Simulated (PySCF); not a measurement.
# InH2F (SMILES [H][In]([H])[F]): levels of theory compared

Aim: a comparison of 6 runs (UPBE0/STO-3G, UMP2/STO-3G, BCCD(T)/STO-3G, CCSDT(Q)/STO-3G, CCSDT/STO-3G, CCSD(T)/STO-3G) of InH2F. 

The calculation is run with PySCF 2.14.0.

6 further runs of the same task are left out: 6 set aside as unsound or not needed.

## Step 1: The system as given

InH2F has 4 atoms, charge 0, and is taken as a singlet. As SMILES, `[H][In]([H])[F]`. One bond was lengthened or shortened from a relaxed shape.

Bond lengths: In1–F4 1.946 Å, In1–H2 2.032 Å, In1–H3 1.691 Å. Angles: H2–In1–F4 114.4°, H3–In1–F4 114.5°, H2–In1–H3 131.1°.

## Step 2: A single-point energy at UPBE0/STO-3G (run 1)

Contents of calc.py:

```python
from pyscf import gto, dft

mol = gto.Mole()
mol.atom = 'In -0.267248 0.155553 -0.002944; H 1.751200 -0.073770 0.013580; H -1.227868 1.547563 -0.021614; F -1.265368 -1.514687 0.002706'
mol.verbose = 4
mol.charge = 0
mol.basis = 'sto-3g'
mol.spin = 0
mol.max_memory = 1860
mol.build()

mf = dft.UKS(mol, xc='pbe0')
mf.conv_tol = 1e-10
mf.grids.level = 5
mf.kernel()
if not mf.converged:
    mf = mf.newton().run(mf.mo_coeff, mf.mo_occ)
for _ in range(3):
    mo, _, stable, _ = mf.stability(return_status=True)
    if stable:
        break
    mf.kernel(mf.make_rdm1(mo, mf.mo_occ))

etot = mf.e_tot
print('E(%s) = %.9f' % ('PBE0', etot))
```

On the command line:

```sh
$ OMP_NUM_THREADS=1 python calc.py
```

Standard output:

```text
PySCF version 2.14.0

[... 97 lines left out ...]
converged SCF energy = -5784.0445516013  <S^2> = 1.1105783e-11  2S+1 = 1
[... 2 lines left out ...]
E(PBE0) = -5784.044551601
```

It took 22 s on 1 thread of Arm Neoverse V1, shared host; peak memory 0.36 GiB.

## Step 3: A single-point energy at UMP2/STO-3G (run 2)

Contents of calc.py:

```python
from pyscf import gto, scf, mp

mol = gto.Mole()
mol.atom = '''
In    -0.505026     0.293953    -0.005563
H      3.309288    -0.139405     0.025662
H     -2.320334     2.924470    -0.040845
F     -2.391199    -2.862344     0.005114
'''
mol.verbose = 3
mol.unit = 'bohr'
mol.basis = 'sto-3g'
mol.max_memory = 1860
mol.build()

myscf = scf.UHF(mol)
myscf.conv_tol = 1e-10
myscf.kernel()
if not myscf.converged:
    myscf = myscf.newton().run(myscf.mo_coeff, myscf.mo_occ)
for _ in range(3):
    mo, _, stable, _ = myscf.stability(return_status=True)
    if stable:
        break
    myscf.kernel(myscf.make_rdm1(mo, myscf.mo_occ))

pt = mp.MP2(myscf, frozen=19).run()
e_final = pt.e_tot
print(f'total energy: {e_final:.8f} hartree')
```

On the command line:

```sh
$ OMP_NUM_THREADS=1 python calc.py
```

Standard output:

```text
converged SCF energy = -5782.02125782207  <S^2> = 6.4659389e-13  2S+1 = 1
<class 'pyscf.scf.uhf.UHF'> wavefunction is stable in the internal stability analysis
E(UMP2) = -5782.07620128241  E_corr = -0.0549434603416138
E(SCS-UMP2) = -5782.0818654171  E_corr = -0.0606075950321464
total energy: -5782.07620128 hartree
```

Run time: 1 s. Hardware: 1 thread of Arm Neoverse V1, shared host; peak memory 0.12 GiB.

Runs 3 to 5 aren't shown in full; the table further down has their settings and results.

## Step 4: The energy at CCSD(T)/STO-3G (run 6)

Contents of input.xyz:

```xyz
4

In    -0.267248     0.155553    -0.002944
H      1.751200    -0.073770     0.013580
H     -1.227868     1.547563    -0.021614
F     -1.265368    -1.514687     0.002706
```

Contents of input.py:

```python
from pyscf import gto, cc

system = gto.M(
    atom='input.xyz',
    spin=0,
    basis='sto-3g',
    charge=0,
    max_memory=1860,
    verbose=3,
)

hf = system.RHF()
hf.conv_tol = 1e-10
hf.kernel()
if not hf.converged:
    hf = hf.newton().run(hf.mo_coeff, hf.mo_occ)

mycc = cc.CCSD(hf, frozen=19)
mycc.kernel()
e_t = mycc.ccsd_t()
e_final = mycc.e_tot + e_t
print('Final energy', e_final)
```

On the command line:

```sh
$ OMP_NUM_THREADS=1 python input.py
```

Standard output:

```text
converged SCF energy = -5782.02125781667
E(CCSD) = -5782.097670169058  E_corr = -0.07641235238409574
CCSD(T) correction = -0.00532953726905274
Final energy -5782.102999706327
```

Wall time 1 s (1 thread of Arm Neoverse V1, shared host); peak memory 0.12 GiB.

## Step 5: Overview of the runs

| run | level | integration grid | frozen core orbitals | energy (Eh) | dipole moment (D) of the reference | HOMO energy (eV) | LUMO energy (eV) | wall time |
| --- | --- | --- | --- | --- | --- | --- | --- | --- |
| 1 | UPBE0/STO-3G | 5 | – | -5784.044552 | 0.45 | -3.88 | 2.33 | 22 s |
| 2 | UMP2/STO-3G | – | 19 | -5782.076201 | 1.30 | -7.96 | 5.97 | 1 s |
| 3 | BCCD(T)/STO-3G | – | 19 | -5782.102929 | – | – | – | 1.4 s |
| 4 | CCSDT(Q)/STO-3G | – | 19 | -5782.104776 | 1.30 | -7.96 | 5.97 | 5.4 s |
| 5 | CCSDT/STO-3G | – | 19 | -5782.103986 | 1.30 | -7.96 | 5.97 | 2.3 s |
| 6 | CCSD(T)/STO-3G | – | 19 | -5782.103000 | 1.30 | -7.96 | 5.97 | 1 s |

## Step 6: Results

| quantity | value |
| --- | --- |
| run 6: total energy | -5782.10300 Eh |
| run 6: dipole moment (Hartree–Fock density) | 1.30 D |
| run 6: HOMO energy (Hartree–Fock orbitals) | -7.96 eV |
| run 6: LUMO energy (Hartree–Fock orbitals) | 5.97 eV |
| run 6: HOMO–LUMO gap (Hartree–Fock orbitals) | 13.93 eV |
| run 6: correlation energy (19 core orbitals frozen) | -81.7 mEh |
| run 6: (T) correction | -5.33 mEh |
| run 6: T1 diagnostic | 0.019 |

In words: In runs 1, 2, 3, 4, 5, 6 the basis is minimal, so the values are rough. In runs 1, 2, 3, 4, 5, 6 relativity is left out where basis or elements ask for it. All runs together took 33 s, the longest 22 s.
